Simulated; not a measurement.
# AlNi: a trial structure relaxed, part 3 of 4

Where does AlNi go from the start given, FeO type (R-3m, No. 166)?

DFT PBE, scalar-relativistic, plane waves, PAW.

### Step 4. Rough relaxation on the coarse mesh

The input, input.yaml:

```yaml
crystal:
  lattice:
    - [1.3539486307, 0.7817026064, 3.9514187351]
    - [-1.3539486307, 0.7817026064, 3.9514187351]
    - [0.0, -1.5634052128, 3.9514187351]
  atoms:
    - { symbol: Al, position: [0.0, 0.0, 0.0] }
    - { symbol: Ni, position: [0.5, 0.5, 0.5] }
basis:
  ecutwfc: 420
kpoints:
  mp_grid: { grid: [9, 9, 9] }
hamiltonian:
  xc: pbe
scf:
  occupations: { method: gaussian, width: 0.1 }
  lower_state_search: "off"
output:
  forces: true
  stress: true
  eigenvalues: true
relax:
  adjacent_minimum: "off"
  f_tol: 0.04
  max_steps: 70
  cell: { stress_tol: 0.4 }
```

Run with:

```sh
> dft run input.yaml --threads 1 --pin off --max-ram 2560MiB --backend cpu --events-out ev --progress --plain --runs-dir out
```

Standard output:

```text
Warning: RAYON_NUM_THREADS=1 ignored (pool sized by the plan → 1); use --threads N
basis.fft_grid_basis auto: the FFT boxes are laid along the combinations [[1, 0, -1], [0, 1, -1], [0, 0, 1]] of the cell's own vectors, 2.708, 2.708 and 4.249 Å long. The dense box has 20×20×30 points. Along the cell's own vectors, as sized, it would have 30×30×30, 2.25 times as many. Of the 12 symmetry operations that the crystal satisfies within crystal.symmetry.tolerance (time reversal apart; of a slab, those that keep its plane) the dense box along the cell's own vectors carries 12, and the one as laid loses 8 of those. basis.fft_grid_basis: typed keeps the cell's own vectors: state it where this run's energies or levels are differenced outside the engine with another run's, or held beside a run that keeps those vectors.
Engine: dft, x86_64-unknown-linux-gnu
Pseudopotentials: kind: paw
Pseudopotential: Al, paw, valence charge 3, recommended cutoff 420 eV (normal), Al.paw
Pseudopotential: Ni, paw, valence charge 18, recommended cutoff 420 eV (normal), Ni.paw
Functional definition: PBE
  parameter kappa = 0.804
  parameter beta = 0.06672455060314922
  exchange = pbe_x(kappa = kappa, mu = beta*pi^2/3)
  correlation = pbe_c(beta = beta)
Crystal: 2 atoms, lattice volume = 25.093 Å³
Basis set: ecut = 420 eV, 505 PW (Γ), FFT grids on a1−a3, a2−a3, a3, exchange–correlation on 40×40×60 points (8 copies of the dense FFT grid, shifted against one another)
Bands: 15, of which v1, the nominal top of the filled ones, is band 11 counted from 1 (10 counted from 0)
Symmetry: 12 space group operations
Space group: R-3m (ITA 166), of the structure as read, at distance tolerance 2.9e-5 Å
k-points: 85 of 729
Non-local potential: Al, projectors of the file, l = 0: 2, l = 1: 2, l = 2: 1
Non-local potential: Ni, projectors of the file, l = 0: 3, l = 1: 2, l = 2: 3, l = 3: 1
PAW form: soft (Blöchl's): semilocal exchange-correlation on the pseudo side does not see the compensation charge
PAW one-centre angular grid: Al, 110 points (default); XC on 64 Gauss nodes
PAW one-centre angular grid: Ni, 590 points (default); XC on 64 Gauss nodes
Initial density: superposition of atomic densities (neutral atoms: chi_scale 0, normalization atom), corrected by the library's trained network
Initial wavefunctions: pseudopotential atomic-orbital guess
Functional: x = pbe(κ = 0.804, μ = 0.2195149727645171), c = pbe(β = 0.06672455060314922)
SCF iter   1: F=—  HF=-6378.050125 eV  |F-HF|=—  |Δ(HF+E_count)|=         —  Δρ=3.30e-3  dr2=4.25e-3  ethr=1.77e-3  ⟨swp⟩=4.5  Hψ=5846  notcnv=0
preconditioner: auto → none  [metal: Δε(μ)=0.069 eV  Ē_g=9.160 eV  σ=0.100 eV  W_gap=0.37  n_scr=2 (ndim 8)  ℏωp=26.7 eV  f_vac=0.000  D(μ)=0.82/eV (n_scr^D=2)  sad-step TF]
SCF iter   2: F=—  HF=-6378.050017 eV  |F-HF|=—  |Δ(HF+E_count)|=   1.08e-4  Δρ=3.81e-3  dr2=4.62e-3  ethr=2.02e-5  ⟨swp⟩=1.3  Hψ=1988  notcnv=0
SCF iter   3: F=—  HF=-6378.049404 eV  |F-HF|=—  |Δ(HF+E_count)|=   6.13e-4  Δρ=1.71e-3  dr2=7.07e-4  ethr=2.02e-5  ⟨swp⟩=1.0  Hψ=1252  notcnv=0
SCF iter   4: F=—  HF=-6378.049334 eV  |F-HF|=—  |Δ(HF+E_count)|=   7.04e-5  Δρ=2.07e-4  dr2=3.26e-6  ethr=3.37e-6  ⟨swp⟩=1.1  Hψ=1284  notcnv=0
SCF iter   5: F=—  HF=-6378.049336 eV  |F-HF|=—  |Δ(HF+E_count)|=   2.06e-6  Δρ=1.78e-5  dr2=7.61e-8  ethr=1.55e-8  ⟨swp⟩=2.1  Hψ=1917  notcnv=0
SCF iter   6: F=-6378.049336 eV  HF=-6378.049336 eV  |F-HF|=1.44e-8  |Δ(HF+E_count)|=   7.54e-9  Δρ=1.06e-5  dr2=1.50e-8  ethr=3.63e-10  ⟨swp⟩=3.6  Hψ=5154  notcnv=0
SCF 1 converged in 6 iterations: F = -6378.049336 eV  dr2 = 1.50e-8
relax step   1: F+E_penalty+E_count = -6378.04933574 eV  Δ(F+E_penalty+E_count) = +0.000e0 eV  max|allowed force component| = 4.039e-28 eV/Å  Δτ_max = 0.0000 Å  P = +0.354 GPa  Ω = 25.093 Å³  (6 SCF iters, dr2 threshold 1.00e-7 eV, accepted)
Crystal: 2 atoms, lattice volume = 25.226 Å³
Basis set: ecut = 420 eV, 499 PW (Γ), FFT grids on a1−a3, a2−a3, a3, exchange–correlation on 40×40×60 points (8 copies of the dense FFT grid, shifted against one another)
Initial density: handed on by an earlier stage of this run
Initial wavefunctions: those handed on with the density
iter 1 solved again at ethr=8.66e-6 eV; its pass at ethr=3.10e-3 eV (dr2=1.82e-3 eV) is discarded
SCF iter   1: F=—  HF=-6378.054871 eV  |F-HF|=—  |Δ(HF+E_count)|=         —  Δρ=3.05e-3  dr2=2.10e-3  ethr=8.66e-6  ⟨swp⟩=1.9  Hψ=7861  notcnv=0
preconditioner: auto → none  [metal: Δε(μ)=0.037 eV  Ē_g=9.157 eV  σ=0.100 eV  W_gap=0.20  n_scr=2 (ndim 8)  ℏωp=26.7 eV  f_vac=0.000  D(μ)=0.73/eV (n_scr^D=2)]
SCF iter   2: F=—  HF=-6378.054656 eV  |F-HF|=—  |Δ(HF+E_count)|=   2.15e-4  Δρ=1.00e-3  dr2=2.65e-4  ethr=8.66e-6  ⟨swp⟩=1.0  Hψ=1275  notcnv=0
SCF iter   3: F=—  HF=-6378.054622 eV  |F-HF|=—  |Δ(HF+E_count)|=   3.43e-5  Δρ=2.42e-4  dr2=8.57e-6  ethr=1.26e-6  ⟨swp⟩=1.0  Hψ=1276  notcnv=0
SCF iter   4: F=—  HF=-6378.054609 eV  |F-HF|=—  |Δ(HF+E_count)|=   1.24e-5  Δρ=3.73e-5  dr2=8.31e-8  ethr=4.08e-8  ⟨swp⟩=2.1  Hψ=1784  notcnv=0
iter 5 did not close the SCF: its close was put off for the readings that it lacked (scf_convergence_deferred on its scf_iter line)
SCF iter   5: F=-6378.054609 eV  HF=-6378.054609 eV  |F-HF|=4.55e-9  |Δ(HF+E_count)|=   6.75e-8  Δρ=6.39e-6  dr2=1.44e-9  ethr=3.96e-10  ⟨swp⟩=2.1  Hψ=2065  notcnv=0
SCF iter   6: F=-6378.054609 eV  HF=-6378.054609 eV  |F-HF|=2.73e-12  |Δ(HF+E_count)|=   4.76e-9  Δρ=1.07e-6  dr2=1.08e-10  ethr=6.88e-12  ⟨swp⟩=2.0  Hψ=3965  notcnv=0
SCF 2 converged in 6 iterations: F = -6378.054609 eV  dr2 = 1.08e-10
relax step   2: F+E_penalty+E_count = -6378.05460941 eV  Δ(F+E_penalty+E_count) = -5.274e-3 eV  max|allowed force component| = 2.714e-28 eV/Å  Δτ_max = 0.0000 Å  P = -0.167 GPa  Ω = 25.226 Å³  energy of the carried Pulay correction = -5.798e-5 eV  (6 SCF iters, dr2 threshold 2.00e-7 eV, accepted)
Crystal: 2 atoms, lattice volume = 25.213 Å³
iter 1 solved again at ethr=1.33e-6 eV; its pass at ethr=3.10e-3 eV (dr2=2.79e-4 eV) is discarded
SCF iter   1: F=—  HF=-6378.055265 eV  |F-HF|=—  |Δ(HF+E_count)|=         —  Δρ=1.04e-3  dr2=2.74e-4  ethr=1.33e-6  ⟨swp⟩=2.0  Hψ=7542  notcnv=0
preconditioner: auto → none  [metal: Δε(μ)=0.145 eV  Ē_g=9.142 eV  σ=0.100 eV  W_gap=0.48  n_scr=2 (ndim 8)  ℏωp=26.7 eV  f_vac=0.000  D(μ)=0.71/eV (n_scr^D=2)]
SCF iter   2: F=—  HF=-6378.055236 eV  |F-HF|=—  |Δ(HF+E_count)|=   2.91e-5  Δρ=4.02e-4  dr2=4.19e-5  ethr=1.30e-6  ⟨swp⟩=1.0  Hψ=1275  notcnv=0
SCF iter   3: F=—  HF=-6378.055224 eV  |F-HF|=—  |Δ(HF+E_count)|=   1.23e-5  Δρ=5.52e-5  dr2=4.36e-7  ethr=2.00e-7  ⟨swp⟩=1.0  Hψ=1276  notcnv=0
iter 4 did not close the SCF: its close was put off for the readings that it lacked (scf_convergence_deferred on its scf_iter line)
SCF iter   4: F=-6378.055224 eV  HF=-6378.055224 eV  |F-HF|=5.38e-8  |Δ(HF+E_count)|=   4.08e-8  Δρ=1.86e-5  dr2=4.33e-8  ethr=2.07e-9  ⟨swp⟩=2.0  Hψ=2116  notcnv=0
iter 5 did not close the SCF: its close was put off for the readings that it lacked (scf_convergence_deferred on its scf_iter line)
SCF iter   5: F=-6378.055224 eV  HF=-6378.055224 eV  |F-HF|=1.46e-10  |Δ(HF+E_count)|=   1.29e-8  Δρ=2.23e-6  dr2=2.12e-10  ethr=2.06e-10  ⟨swp⟩=2.0  Hψ=1837  notcnv=0
SCF iter   6: F=-6378.055224 eV  HF=-6378.055224 eV  |F-HF|=8.19e-12  |Δ(HF+E_count)|=  4.47e-10  Δρ=3.45e-7  dr2=1.02e-11  ethr=1.01e-12  ⟨swp⟩=1.7  Hψ=3866  notcnv=0
SCF 3 converged in 6 iterations: F = -6378.055224 eV  dr2 = 1.02e-11
relax step   3: F+E_penalty+E_count = -6378.05522382 eV  Δ(F+E_penalty+E_count) = -6.144e-4 eV  max|allowed force component| = 2.019e-28 eV/Å  Δτ_max = 0.0000 Å  P = +0.044 GPa  Ω = 25.213 Å³  energy of the carried Pulay correction = -5.736e-5 eV  (6 SCF iters, dr2 threshold 2.00e-7 eV, accepted)
Initial wavefunctions: pseudopotential atomic-orbital guess (no wavefunctions were taken with the density)
iter 1 solved again at ethr=1.34e-8 eV; its pass at ethr=3.10e-3 eV (dr2=2.82e-6 eV) is discarded
SCF iter   1: F=—  HF=-6378.055267 eV  |F-HF|=—  |Δ(HF+E_count)|=         —  Δρ=2.78e-4  dr2=4.11e-7  ethr=1.34e-8  ⟨swp⟩=3.1  Hψ=9781  notcnv=0
preconditioner: auto → none  [metal: Δε(μ)=0.143 eV  Ē_g=9.137 eV  σ=0.100 eV  W_gap=0.48  n_scr=2 (ndim 8)  ℏωp=26.7 eV  f_vac=0.000  D(μ)=0.71/eV (n_scr^D=2)]
SCF iter   2: F=—  HF=-6378.055288 eV  |F-HF|=—  |Δ(HF+E_count)|=   2.11e-5  Δρ=1.39e-4  dr2=1.03e-7  ethr=1.96e-9  ⟨swp⟩=1.0  Hψ=1276  notcnv=0
iter 3 did not close the SCF: its close was put off for the readings that it lacked (scf_convergence_deferred on its scf_iter line)
SCF iter   3: F=-6378.055298 eV  HF=-6378.055298 eV  |F-HF|=5.68e-10  |Δ(HF+E_count)|=   9.90e-6  Δρ=1.76e-6  dr2=8.67e-10  ethr=4.90e-10  ⟨swp⟩=1.0  Hψ=1275  notcnv=0
iter 4 did not close the SCF: its close was put off for the readings that it lacked (scf_convergence_deferred on its scf_iter line)
SCF iter   4: F=-6378.055298 eV  HF=-6378.055298 eV  |F-HF|=1.43e-10  |Δ(HF+E_count)|=  3.64e-12  Δρ=8.55e-7  dr2=1.79e-10  ethr=4.13e-12  ⟨swp⟩=1.5  Hψ=1324  notcnv=0
iter 5 did not close the SCF: its close was put off for the readings that it lacked (scf_convergence_deferred on its scf_iter line)
SCF iter   5: F=-6378.055298 eV  HF=-6378.055298 eV  |F-HF|=7.28e-12  |Δ(HF+E_count)|=  1.36e-11  Δρ=2.12e-7  dr2=6.38e-12  ethr=1.00e-12  ⟨swp⟩=1.0  Hψ=1275  notcnv=0
SCF iter   6: F=-6378.055298 eV  HF=-6378.055298 eV  |F-HF|=0.00e0  |Δ(HF+E_count)|=  9.09e-13  Δρ=2.41e-8  dr2=5.27e-14  ethr=1.00e-12  ⟨swp⟩=2.1  Hψ=3878  notcnv=0
SCF 4 converged in 6 iterations: F = -6378.055298 eV  dr2 = 5.27e-14
relax step   4: F+E_penalty+E_count = -6378.05529807 eV  Δ(F+E_penalty+E_count) = -7.425e-5 eV  max|allowed force component| = 6.416e-29 eV/Å  Δτ_max = 0.0000 Å  P = +0.048 GPa  Ω = 25.213 Å³  stress off target by 6.58e-2 GPa  SCF on the basis re-selected at this cell (its energy is not comparable with the rows above)  (6 SCF iters)
basis re-selected at this cell: Δ(F+E_penalty+E_count) = -7.425e-5 eV, ΔP = +0.004 GPa vs the last step (what re-selecting the basis moved, of the pressure what is left beyond the Pulay correction that the steps carried, after the strain that the cell walked since its last selection, with what the two solves' SCF thresholds leave and, on support functions, any second-order correction that the steps lacked; it is no measure of the basis error at this ecutwfc). This SCF's stress stands 6.58e-2 GPa from its target on what of the cell is left free (relax.cell.stress_tol is 4.00e-1 GPa) and its largest allowed force component is 6.42e-29 eV/Å (relax.f_tol is 4.00e-2 eV/Å): within both
SCF converged after 6 iterations
Free energy (F): -6378.055298 eV
Harris-Foulkes:  -6378.055298 eV  (|F-HF|=0.00e0)
Internal energy: -6378.051749 eV  (E = F + TS)
E sigma→0 (E₀):  -6378.053524 eV
Entropy (-TS):   -0.003549 eV (-1.774 meV/atom)
Fermi energy:    12.891038 eV
--- Per-component energies (eV) ---
  E_band       = -351.837360
  E_kinetic    = 308.963022
  E_local      = -4707.803997  (includes V_loc(G=0)·N_el)
  E_nonlocal   = 648.029885
  E_hartree    = 2036.499628
  E_xc         = -125.433206
  E_vxc        = -139.463939  (∫ρ·V_xc dr)
  E_paw        = -2100.147100  (= ΣΔE_a)
  E_vpaw       = -534.562188  (= ΣTr[D̂ρ^β])
  E_aug_tail   = 0.000599  (compensation charges beyond the density's cutoff)
  E_ewald      = -2438.160581
  E_smearing   = -0.003549  (= −TS)
  E_closure    = 0.000000  (closes the sum)
  Σ components = -6378.055298   (vs F -6378.055298, Δ=0.00e0)
--- Forces (eV/Å), atoms counted from 1 ---
  atom   1  Al    -0.00000000     0.00000000    -0.00000000
  atom   2  Ni     0.00000000     0.00000000    -0.00000000
  max |Σ_I F_I| component: 1.41e-28 eV/Å
--- Stress (GPa, compression-positive) ---
        0.039766      -0.000000      -0.000000
       -0.000000       0.039766       0.000000
       -0.000000       0.000000       0.065765
  P = ⅓ Tr σ = 0.0484 GPa (0.484 kbar)
--- Band table (eV; the first three rows and the last of 85) ---
  k-point 0: bands = ["-90.1265", "-50.7290", "-50.4018", "-50.4018", "2.1495", "9.3771", "11.2380", "11.2821", "11.2821", "11.6613", "11.6613", "15.6109", "27.1376", "27.1376", "27.4161"]
  k-point 1: bands = ["-90.1258", "-50.7282", "-50.4087", "-50.4036", "2.4925", "9.5252", "10.6993", "11.2003", "11.4028", "11.6261", "12.3846", "15.8490", "23.3634", "25.3828", "27.0589"]
  k-point 2: bands = ["-90.1240", "-50.7261", "-50.4262", "-50.4080", "3.5035", "9.7519", "10.4111", "10.9551", "11.5019", "11.7608", "13.3065", "16.5566", "19.4157", "24.0636", "24.4786"]
  k-point 84: bands = ["-90.1257", "-50.7285", "-50.4088", "-50.4036", "4.1252", "6.0574", "10.6298", "11.1572", "11.3943", "11.6526", "11.6881", "22.2667", "23.3727", "24.6746", "26.6775"]
--- Relaxed structure (3 steps of the walk, 3 accepted, 1 SCFs on fresh bases) ---
  F+E_penalty+E_count = -6378.05529807 eV   max|allowed force component| = 6.416e-29 eV/Å   (the final SCF, on the basis selected at the relaxed cell)
  cell:  # Å, volume = 25.2135 Å³
    - [1.366369925638136, 0.7888740443797867, 3.89857399175739]
    - [-1.366369925638136, 0.7888740443797867, 3.89857399175739]
    - [-1.3947130301755961e-33, -1.5777480887595734, 3.89857399175739]
  atoms:
    - { symbol: Al, position: [-5.820198650682524e-35, -1.078684581580519e-35, 4.001880428469114e-36] }
    - { symbol: Ni, position: [0.5000000000000001, 0.5000000000000001, 0.5000000000000001] }
```

Run time: 17 s. Hardware: 1 thread of an x86-64 CPU, shared host; peak memory 0.35 GiB.

The steps of the relaxation:

```
step  E - E(step 1) (eV/cell)  largest force component (eV/Å)  pressure (GPa)  volume (Å³)
   1                   0.0000                          0.0000            0.35        25.09
   2                  -0.0053                          0.0000           -0.17        25.23
   3                  -0.0059                          0.0000            0.04        25.21
   4                  -0.0060                          0.0000            0.05        25.21
```

Step 1 is the start. Step 4 repeats the geometry before it on a plane-wave basis chosen anew for that cell, so its energy need not be comparable with the rows above.

Lengths and angles in the start's conventional setting:

|  | before | after | change |
| --- | --- | --- | --- |
| a (Å) | 2.708 | 2.733 | +0.9 % |
| b (Å) | 2.708 | 2.733 | +0.9 % |
| c (Å) | 11.854 | 11.696 | -1.3 % |
| volume (Å³/atom) | 12.55 | 12.61 | +0.5 % |
| shortest distance (Å) | 2.519 | 2.508 | -0.5 % |
| space group (0.01 Å) | R-3m | R-3m | same |

The run keeps the 12 symmetry operations of the start, so it could not have lowered the symmetry.

(Part 3 of 4 ends here.)
